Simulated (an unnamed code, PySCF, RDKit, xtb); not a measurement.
**Isomers of WN2H4SO, a sample narrowed down**

Which of a sample of isomers of WN2H4SO is the most stable in the gas at 298.15 K, and what are its properties? The sample is small against all isomers, and the most stable one of this formula need not be in it. One structure proposed beforehand is put among the starts (marked given), to see whether the search confirms or beats it.

The funnel: GFN2-xTB relaxations, single points with a density functional, relaxations at PBE0-D4/def2-SVP, harmonic vibrations (at GFN2-xTB), and a last energy at a higher level. All values are calculated.

1 further run of the same task is left out (set aside as unsound or not needed).

## (1) Possible bonding patterns

Isomers were drawn by moving bonds and hydrogen atoms under normal valences; this is a sample, not all of them. O–O, O–halogen and N–halogen bonds and N–N–N chains are not drawn. That gives 1 candidate.

| label | SMILES | spin |
| --- | --- | --- |
| c860 | [NH2][W]([NH2])(=[O])=[S] | singlet |

Candidates are built by distance geometry, with a force field where one applies, in up to four conformers (letters a to d). 6 more come from a given structure, shaken or with two atoms exchanged.

## (2) First filter: tight binding

All 10 starts are relaxed the same way. One of them, c160 (given structure shaken), in full:

File start.xyz:

```xyz
9
c160
N     -1.149081     1.254596    -0.298389
N      0.631036    -1.586503     0.375741
O     -0.051662    -0.916443    -2.034752
S      2.640753     1.241291    -1.413408
W      0.552128     0.404248    -0.648309
H     -1.950925     1.040392    -0.413974
H     -1.257366     1.983387    -0.173012
H      0.516941    -1.413615     1.571487
H      2.040242    -0.974152     1.987521
```

Command:

```bash
xtb start.xyz --gfn 2 --opt
```

Log, shortened:

```text
* xtb version 6.7.1
[...]
          :  # basis functions                  36          :
[...]
          :  # electrons                        32          :
[...]
          :  Hamiltonian                  GFN2-xTB          :
[...]
          :  net charge                          0          :
          :  unpaired electrons                  0          :
[...]
   *** convergence criteria satisfied after 48 iterations ***
[...]
   *** GEOMETRY OPTIMIZATION CONVERGED AFTER 33 ITERATIONS ***
[...]
   *** convergence criteria satisfied after 3 iterations ***
[...]
         ::                     SUMMARY                     ::
         :::::::::::::::::::::::::::::::::::::::::::::::::::::
         :: total energy             -17.695695169563 Eh    ::
         :: gradient norm              0.000736688588 Eh/a0 ::
         :: HOMO-LUMO gap              2.771688326033 eV    ::
         ::.................................................::
         :: SCC energy               -17.812691058199 Eh    ::
         :: -> isotropic ES            0.006903162116 Eh    ::
         :: -> anisotropic ES          0.002013526242 Eh    ::
         :: -> anisotropic XC          0.002797004094 Eh    ::
         :: -> dispersion             -0.006673755313 Eh    ::
         :: repulsion energy           0.116995888636 Eh    ::
         :: add. restraining           0.000000000000 Eh    ::
         :: total charge               0.000000000000 e     ::
         :::::::::::::::::::::::::::::::::::::::::::::::::::::
[...]
        16        2.0000           -0.3696428             -10.0585 (HOMO)
        17                         -0.2677851              -7.2868 (LUMO)
[...]
     #   Z          covCN         q      C6AA      α(0)
     1   7          2.597    -0.409    30.647     8.222
     2   7          2.597    -0.409    30.646     8.222
     3   8          0.830    -0.499    23.787     6.538
     4  16          0.947    -0.395   156.393    21.152
     5  74          3.535     0.919   409.400    44.626
     6   1          0.860     0.196     1.125     1.661
     7   1          0.860     0.201     1.103     1.646
     8   1          0.860     0.197     1.124     1.661
     9   1          0.859     0.201     1.103     1.646
[...]
     #   Z sym  total        # sym  WBO       # sym  WBO       # sym  WBO
 ---------------------------------------------------------------------------
     1   7      3.204 --     5      1.227     6      0.885     7      0.879
     2   7      3.204 --     5      1.228     8      0.885     9      0.879
     3   8      2.397 --     5      2.155     4      0.121
     4  16      2.465 --     5      2.171     3      0.121
     5  74      7.058 --     4      2.171     3      2.155     2      1.228
                             1      1.227
     6   1      0.961 --     1      0.885
     7   1      0.960 --     1      0.879
     8   1      0.961 --     2      0.885
     9   1      0.960 --     2      0.879
 ---------------------------------------------------------------------------
[...]
molecular dipole:
                 x           y           z       tot (Debye)
 q only:       -1.024       0.146       1.820
   full:       -1.714      -0.218       2.226       7.161
molecular quadrupole (traceless):
[...]
          | TOTAL ENERGY              -17.695695169563 Eh   |
          | GRADIENT NORM               0.000736688588 Eh/α |
          | HOMO-LUMO GAP               2.771688326033 eV   |
           -------------------------------------------------
[...]
```

## (3) The minima found

10 of the 10 relaxations converged; 6 ended on a minimum already found. 4 distinct structures remain:

| label | start | SMILES after | spin | energy (kcal/mol) |
| --- | --- | --- | --- | --- |
| c860d | drawn | [NH2][W]([NH2])(=[O])=[S] | singlet | 0.0 |
| c569 | altered | [NH][W]([NH2])([O])[SH] ‡ | singlet | 18.5 |
| c972 | altered | [NH2][N]12[O][WH2]1[S]2 ‡ | singlet | 38.6 |
| c777 | altered | [NH2][W]([NH2])([O])[S] ‡ | triplet | 56.1 |

‡ marks the bonded skeleton alone, with all bonds drawn single: no Lewis structure was assigned that passes a check against the bond lengths.

GFN2-xTB has no spin polarisation, so it can't rank spin states and is rough for open shells.

## (4) Single points on the low minima

A choice of the minima (the low ones first, few conformers of a pattern, up to a cap) and the lowest that fell apart get a single point at r2SCAN-D4/def2-SVP on the tight-binding geometry. The lowest singlets are also tried as triplets at the same geometry (label ending in t). The first, c860d:

File input.yaml:

```yaml
crystal:
  periodic: [false, false, false]
  atoms:
    - {symbol: N, position_ang: [1.171658, -0.299038, -0.152686]}
    - {symbol: N, position_ang: [-0.330598, -2.678009, 1.531997]}
    - {symbol: O, position_ang: [-1.250600, -1.751920, -1.171146]}
    - {symbol: S, position_ang: [1.516003, -3.466837, -1.129093]}
    - {symbol: W, position_ang: [0.148492, -1.992628, -0.264649]}
    - {symbol: H, position_ang: [0.778726, 0.641868, -0.278183]}
    - {symbol: H, position_ang: [2.193890, -0.195844, -0.152886]}
    - {symbol: H, position_ang: [-1.243772, -2.558491, 1.986361]}
    - {symbol: H, position_ang: [0.189385, -3.365967, 2.089694]}
basis:
  gaussian: {orbitals: def2-SVP}
hamiltonian: {xc: {name: r2SCAN}, dispersion: d4}
scf: {lower_state_search: off}
output: {orbitals: {seedname: orbitals}}
```

Command:

```bash
dft run input.yaml --threads 2 --pin off --max-ram 5220MiB --events-out events.jsonl --progress --plain --runs-dir runs
```

Log, shortened:

```text
Warning: RAYON_NUM_THREADS=2 ignored (pool sized by the plan → 2); use --threads N
Functional definition: r2SCAN
  name "r2SCAN"
[...]
1231 factors; their error is unknown
[...]
mean field -17748.38863451 eV, -652.2412520284 hartree, gradient 1.3e-6 eV, S^2 0.000000; 0 other end points of the search recorded, 0 dependent functions left out
reference -17748.38865740 eV, -652.2412528697 hartree; 28, 28 occupied and 84, 84 virtual orbitals, 1231 factors
Total energy: -17748.44714441 eV, -652.2434022273 hartree
Checks for a lower state left out: stability, starts, cluster_reference, orbital_swaps, neighbouring_geometries, increment
```

Wall time 3.6 s (2 threads of Arm Neoverse V1, shared host).

Relative energies in kcal/mol, each column from its lowest structure that stays in one piece:

| label | SMILES | spin | GFN2-xTB | r2SCAN-D4/def2-SVP |
| --- | --- | --- | --- | --- |
| c860d | [NH2][W]([NH2])(=[O])=[S] | singlet | 0.0 | 0.0 |
| c569 | [NH][W]([NH2])([O])[SH] ‡ | singlet | 18.5 | 18.4 |
| c777 | [NH2][W]([NH2])([O])[S] ‡ | triplet | 56.1 | 57.5 |
| c569t | [NH][W]([NH2])([O])[SH] ‡ | triplet | – | 105.6 |
| c972t | [NH2][N]12[O][WH2]1[S]2 ‡ | triplet | – | 216.7 |
| c972 | [NH2][N]12[O][WH2]1[S]2 ‡ | singlet | 38.6 | 234.7 |

‡ marks the bonded skeleton alone, with all bonds drawn single: no Lewis structure was assigned that passes a check against the bond lengths.

## (5) Third filter: density-functional geometries

3 candidates are relaxed at PBE0-D4/def2-SVP (chosen among the lowest in one piece, with other spins of them). The first, c860d:

input.yaml: that of step 4 with these lines changed.

```diff
@@ -3,3 +3,3 @@
   atoms:
-    - {symbol: N, position_ang: [1.171658, -0.299038, -0.152686]}
+    - {symbol: "N", position_ang: [1.171658, -0.299038, -0.152686]}
     - {symbol: N, position_ang: [-0.330598, -2.678009, 1.531997]}
@@ -14,4 +14,5 @@
   gaussian: {orbitals: def2-SVP}
-hamiltonian: {xc: {name: r2SCAN}, dispersion: d4}
+magnetization: {spin_polarized: false, initial_magnetization: 0}
+hamiltonian: {xc: pbe0, dispersion: d4}
 scf: {lower_state_search: off}
-output: {orbitals: {seedname: orbitals}}
+relax: {f_tol: 0.006}
```

Command:

```bash
dft run input.yaml --threads 2 --pin off --max-ram 5220MiB --events-out events.jsonl --progress --plain --runs-dir runs
```

Log, shortened:

```text
Warning: RAYON_NUM_THREADS=2 ignored (pool sized by the plan → 2); use --threads N
[...]
Functional definition: PBE0
  name "PBE0"
[...]
1199 factors; integrals over basis functions are off by at most 5.6e-4 eV
[...]
mean field -17740.59883362 eV, -651.9549821258 hartree, gradient 3.2e-6 eV, S^2 0.000000; 0 other end points of the search recorded, 0 dependent functions left out
[...]
reference -17740.59888334 eV, -651.9549839530 hartree; 28, 28 occupied and 84, 84 virtual orbitals, 1199 factors
relax step   1: F+E_penalty+E_count = -17740.81074280 eV  Δ(F+E_penalty+E_count) = +0.000e0 eV  max|allowed force component| = 2.356e0 eV/Å  Δτ_max = 0.0000 Å  (18 SCF iters, accepted)
[...]
relax step   6: F+E_penalty+E_count = -17740.95582064 eV  Δ(F+E_penalty+E_count) = -1.491e-5 eV  max|allowed force component| = 3.053e-2 eV/Å  Δτ_max = 0.0099 Å  (24 SCF iters, accepted)
[...]
Atom 0 at     1.152634    -0.339376    -0.154661 Å, force    -0.000137    -0.000153     0.000008 eV/Å
Atom 1 at    -0.317286    -2.665304     1.491306 Å, force    -0.000040     0.000143    -0.000177 eV/Å
Atom 2 at    -1.237389    -1.729597    -1.130890 Å, force     0.001107    -0.000532     0.000243 eV/Å
Atom 3 at     1.493670    -3.482320    -1.168666 Å, force    -0.000473     0.000131    -0.000233 eV/Å
Atom 4 at     0.198148    -2.023233    -0.263802 Å, force    -0.000490     0.000568     0.000375 eV/Å
Atom 5 at     0.700479     0.566827    -0.237839 Å, force    -0.000015    -0.000160    -0.000010 eV/Å
Atom 6 at     2.160213    -0.243855    -0.067913 Å, force    -0.000118    -0.000107     0.000049 eV/Å
Atom 7 at    -1.221271    -2.474017     1.914141 Å, force     0.000117    -0.000011    -0.000139 eV/Å
Atom 8 at     0.243986    -3.275991     2.077734 Å, force     0.000050     0.000121    -0.000117 eV/Å
Dipole moment:     0.129422     0.511955     0.839017 e Å
Checks for a lower state left out: stability, starts, cluster_reference, orbital_swaps, neighbouring_geometries, increment
```

Wall time 24 s (2 threads of Arm Neoverse V1, shared host).

Energy change by step (eV): 0.0000, -0.1164, -0.1403, -0.1430, -0.1451, -0.1451, -0.1452.

After the run. Bond lengths: N1–W5 1.939 Å, N2–W5 1.939 Å, O3–W5 1.703 Å, S4–W5 2.151 Å, N1–H6 1.016 Å, N1–H7 1.016 Å, N2–H8 1.016 Å, N2–H9 1.016 Å. Some angles: N1–W5–N2 111.6°, N1–W5–O3 107.1°, N1–W5–S4 108.4°, N2–W5–O3 107.1°, N2–W5–S4 108.4°, O3–W5–S4 114.2°, W5–N1–H6 123.4°, W5–N1–H7 125.1°, W5–N2–H8 123.4°, W5–N2–H9 125.1°.

## (6) After refinement

| label | spin | r2SCAN-D4/def2-SVP (kcal/mol) | PBE0-D4/def2-SVP, relaxed (kcal/mol) | time |
| --- | --- | --- | --- | --- |
| c860d | singlet | 0.0 | 0.0 | 24 s |
| c569 | singlet | 18.4 | 16.0 | 48 s |
| c777 | triplet | 57.5 | 53.8 | 1.9 min |

c860d: Bond lengths: N1–W5 1.939 Å, N2–W5 1.939 Å, O3–W5 1.703 Å, S4–W5 2.151 Å, N1–H6 1.016 Å, N1–H7 1.016 Å, N2–H8 1.016 Å, N2–H9 1.016 Å. Some angles: N1–W5–N2 111.6°, N1–W5–O3 107.1°, N1–W5–S4 108.4°, N2–W5–O3 107.1°, N2–W5–S4 108.4°, O3–W5–S4 114.2°, W5–N1–H6 123.4°, W5–N1–H7 125.1°, W5–N2–H8 123.4°, W5–N2–H9 125.1°.

c569: Bond lengths: N1–W5 1.754 Å, N2–W5 1.941 Å, O3–W5 1.710 Å, S4–W5 2.366 Å, S4–H6 1.355 Å, N1–H7 1.017 Å, N2–H8 1.017 Å, N2–H9 1.016 Å. Some angles: N1–W5–N2 107.3°, N1–W5–O3 114.2°, N1–W5–S4 103.0°, N2–W5–O3 109.3°, N2–W5–S4 113.1°, O3–W5–S4 110.0°, W5–N1–H7 147.4°, W5–N2–H8 123.0°, W5–N2–H9 125.2°, W5–S4–H6 94.8°.

c777: Bond lengths: N1–W5 1.945 Å, N2–W5 1.946 Å, O3–W5 1.707 Å, S4–W5 2.378 Å, N1–H6 1.018 Å, N1–H7 1.019 Å, N2–H8 1.018 Å, N2–H9 1.018 Å. Some angles: N1–W5–N2 109.4°, N1–W5–O3 112.5°, N1–W5–S4 91.1°, N2–W5–O3 117.1°, N2–W5–S4 116.1°, O3–W5–S4 107.8°, W5–N1–H6 123.8°, W5–N1–H7 122.7°, W5–N2–H8 123.3°, W5–N2–H9 126.8°.

## (7) Harmonic analysis of the finalists

The lowest few in one piece go on as finalists. In this search the thermal terms come from GFN2-xTB at its own nearest minimum. The first, c860d:

File start.xyz:

```xyz
9
c860d
N      1.152634    -0.339376    -0.154661
N     -0.317286    -2.665304     1.491306
O     -1.237389    -1.729597    -1.130890
S      1.493670    -3.482320    -1.168666
W      0.198148    -2.023233    -0.263802
H      0.700479     0.566827    -0.237839
H      2.160213    -0.243855    -0.067913
H     -1.221271    -2.474017     1.914141
H      0.243986    -3.275991     2.077734
```

Command:

```bash
xtb start.xyz --gfn 2 --ohess tight
```

Log, shortened:

```text
* xtb version 6.7.1
[...]
          :  # basis functions                  36          :
[...]
          :  # electrons                        32          :
[...]
          :  Hamiltonian                  GFN2-xTB          :
[...]
          :  net charge                          0          :
          :  unpaired electrons                  0          :
[...]
   *** convergence criteria satisfied after 25 iterations ***
[...]
   *** GEOMETRY OPTIMIZATION CONVERGED AFTER 9 ITERATIONS ***
[...]
   *** convergence criteria satisfied after 4 iterations ***
[...]
         ::                     SUMMARY                     ::
         :::::::::::::::::::::::::::::::::::::::::::::::::::::
         :: total energy             -17.695696402183 Eh    ::
         :: gradient norm              0.000246982619 Eh/a0 ::
         :: HOMO-LUMO gap              2.769824148523 eV    ::
         ::.................................................::
         :: SCC energy               -17.812575199025 Eh    ::
         :: -> isotropic ES            0.006896294715 Eh    ::
         :: -> anisotropic ES          0.002021287926 Eh    ::
         :: -> anisotropic XC          0.002801106443 Eh    ::
         :: -> dispersion             -0.006673394455 Eh    ::
         :: repulsion energy           0.116878796842 Eh    ::
         :: add. restraining           0.000000000000 Eh    ::
         :: total charge              -0.000000000000 e     ::
         :::::::::::::::::::::::::::::::::::::::::::::::::::::
[...]
        16        2.0000           -0.3695907             -10.0571 (HOMO)
        17                         -0.2678019              -7.2873 (LUMO)
[...]
molecular dipole:
                 x           y           z       tot (Debye)
 q only:        0.388       1.022       1.790
   full:        0.010       1.628       2.308       7.179
molecular quadrupole (traceless):
[...]
          | TOTAL ENERGY              -17.695696402197 Eh   |
          | TOTAL ENTHALPY            -17.636944742886 Eh   |
          | TOTAL FREE ENERGY         -17.680321937216 Eh   |
          | GRADIENT NORM               0.000246820866 Eh/α |
[...]
```

## (8) Zero-point energy and free-energy terms

As xtb prints them, at 298.15 K, with its own treatment of low modes:

| label | SMILES | spin | lowest mode (cm⁻¹) | zero-point (kcal/mol) | G − E (kcal/mol) |
| --- | --- | --- | --- | --- | --- |
| c860d | [NH2][W]([NH2])(=[O])=[S] | singlet | 140 | 30.9 | 9.6 |
| c569 | [NH][W]([NH2])([O])[SH] ‡ | singlet | 124 | 29.1 | 7.8 |
| c777 | [NH2][W]([NH2])([O])[S] ‡ | triplet | 71 | 30.8 | 9.1 |

‡ marks the bonded skeleton alone, with all bonds drawn single: no Lewis structure was assigned that passes a check against the bond lengths.

## (9) Last filter: a higher level

Each finalist gets a single point at CCSD(T)/def2-SVP + MP2/def2-TZVPP - MP2/def2-SVP.

c860d, CCSD(T)/def2-SVP:

File input.yaml:

```yaml
basis:
  gaussian: {orbitals: def2-SVP}
crystal:
  periodic: [false, false, false]
  atoms:
    - {symbol: "N", position_ang: [1.152634, -0.339376, -0.154661]}
    - {symbol: N, position_ang: [-0.317286, -2.665304, 1.491306]}
    - {symbol: O, position_ang: [-1.237389, -1.729597, -1.130890]}
    - {symbol: S, position_ang: [1.493670, -3.482320, -1.168666]}
    - {symbol: W, position_ang: [0.198148, -2.023233, -0.263802]}
    - {symbol: H, position_ang: [0.700479, 0.566827, -0.237839]}
    - {symbol: H, position_ang: [2.160213, -0.243855, -0.067913]}
    - {symbol: H, position_ang: [-1.221271, -2.474017, 1.914141]}
    - {symbol: H, position_ang: [0.243986, -3.275991, 2.077734]}
correlation: {method: ccsd_t, frozen_orbitals: {O: 1, H: 0, S: 5, W: 0, "N": 1}}
```

Command:

```bash
dft run input.yaml --threads 2 --pin off --max-ram 5220MiB --events-out events.jsonl --progress --plain --runs-dir runs
```

Log, shortened:

```text
Warning: RAYON_NUM_THREADS=2 ignored (pool sized by the plan → 2); use --threads N
Functional definition: HF
  name "HF"
[...]
1095 factors; integrals over basis functions are off by at most 1.4e-3 eV
[...]
mean field -17683.01574871 eV, -649.8388427866 hartree, gradient 2.2e-6 eV, S^2 0.000000; 0 other end points of the search recorded, 0 dependent functions left out
8 core orbitals not correlated: weight in the atoms' cores, before any rotation towards them, 1.000 or more for the frozen orbitals, at most 0.000 for the correlated occupied ones
reference -17683.01574871 eV, -649.8388427866 hartree; 20, 20 occupied and 84, 84 virtual orbitals, 1095 factors
second order -28.83315833 eV of doubles, -0.00000000 eV of singles
cycle   1  -26.08309060 eV  change     2.8e0 eV  update   2.8e-1
[...]
cycle  14  -27.88877721 eV  change    1.7e-5 eV  update   4.3e-6
perturbative correction -1.42306514 eV, -0.0522966794 hartree
Total energy: -17712.32759106 eV, -650.9160331247 hartree
```

Run time: 30 s. Hardware: 2 threads of Arm Neoverse V1, shared host; peak memory 0.65 GiB.

## (10) c860d at MP2/def2-TZVPP

File input.yaml:

```yaml
crystal:
  periodic: [false, false, false]
  atoms:
    - {symbol: "N", position_ang: [1.152634, -0.339376, -0.154661]}
    - {symbol: "N", position_ang: [-0.317286, -2.665304, 1.491306]}
    - {symbol: O, position_ang: [-1.237389, -1.729597, -1.130890]}
    - {symbol: S, position_ang: [1.493670, -3.482320, -1.168666]}
    - {symbol: W, position_ang: [0.198148, -2.023233, -0.263802]}
    - {symbol: H, position_ang: [0.700479, 0.566827, -0.237839]}
    - {symbol: H, position_ang: [2.160213, -0.243855, -0.067913]}
    - {symbol: H, position_ang: [-1.221271, -2.474017, 1.914141]}
    - {symbol: H, position_ang: [0.243986, -3.275991, 2.077734]}
basis:
  gaussian:
    orbitals: def2-TZVPP
correlation:
  method: mp2
  frozen_orbitals: {O: 1, H: 0, S: 5, W: 0, "N": 1}
```

Command:

```bash
dft run input.yaml --threads 2 --pin off --max-ram 5220MiB --events-out events.jsonl --progress --plain --runs-dir runs
```

Log, shortened:

```text
Warning: RAYON_NUM_THREADS=2 ignored (pool sized by the plan → 2); use --threads N
Functional definition: HF
  name "HF"
[...]
1522 factors; integrals over basis functions are off by at most 1.4e-3 eV
[...]
mean field -17694.05253622 eV, -650.2444372465 hartree, gradient 1.9e-6 eV, S^2 0.000000; 2 other end points of the search recorded, 0 dependent functions left out
8 core orbitals not correlated: weight in the atoms' cores, before any rotation towards them, 1.000 or more for the frozen orbitals, at most 0.000 for the correlated occupied ones
reference -17694.05253622 eV, -650.2444372465 hartree; 20, 20 occupied and 219, 219 virtual orbitals, 1522 factors
second order -37.13705568 eV of doubles, -0.00000000 eV of singles
Total energy: -17731.18959190 eV, -651.6091988704 hartree
```

It took 11 s on 2 threads of Arm Neoverse V1, shared host; peak memory 0.62 GiB.

## (11) c569 at CCSD(T)/def2-SVP

File input.yaml:

```yaml
basis:
  gaussian:
    orbitals: def2-SVP
crystal:
  periodic: [false, false, false]
  atoms:
    - {symbol: N, position_ang: [1.075271, 1.423414, -0.589001]}
    - {symbol: "N", position_ang: [0.637597, -1.028380, 1.042507]}
    - {symbol: O, position_ang: [-0.237103, -0.870345, -1.802703]}
    - {symbol: S, position_ang: [-2.076099, 1.160692, 0.141380]}
    - {symbol: W, position_ang: [-0.039898, 0.083265, -0.397447]}
    - {symbol: H, position_ang: [-2.835482, 0.048999, -0.010062]}
    - {symbol: H, position_ang: [1.682321, 1.950551, -1.212584]}
    - {symbol: H, position_ang: [0.468467, -2.029640, 1.096229]}
    - {symbol: H, position_ang: [1.324926, -0.738557, 1.731694]}
correlation:
  method: ccsd_t
  frozen_orbitals: {O: 1, H: 0, S: 5, W: 0, "N": 1}
```

Command:

```bash
dft run input.yaml --threads 2 --pin off --max-ram 5220MiB --events-out events.jsonl --progress --plain --runs-dir runs
```

Log, shortened:

```text
Warning: RAYON_NUM_THREADS=2 ignored (pool sized by the plan → 2); use --threads N
Functional definition: HF
  name "HF"
[...]
1097 factors; integrals over basis functions are off by at most 9.5e-4 eV
[...]
mean field -17682.29940343 eV, -649.8125175830 hartree, gradient 1.6e-6 eV, S^2 0.000000; 0 other end points of the search recorded, 0 dependent functions left out
8 core orbitals not correlated: weight in the atoms' cores, before any rotation towards them, 1.000 or more for the frozen orbitals, at most 0.000 for the correlated occupied ones
reference -17682.29940343 eV, -649.8125175830 hartree; 20, 20 occupied and 84, 84 virtual orbitals, 1097 factors
second order -28.95144149 eV of doubles, -0.00000000 eV of singles
cycle   1  -26.21084495 eV  change     2.7e0 eV  update   2.7e-1
[...]
cycle  12  -28.03367006 eV  change    4.9e-5 eV  update   1.9e-5
perturbative correction -1.40843834 eV, -0.0517591542 hartree
Total energy: -17711.74151182 eV, -650.8944951098 hartree
```

It took 28 s on 2 threads of Arm Neoverse V1, shared host; peak memory 0.65 GiB.

[end of part 1 of 2]
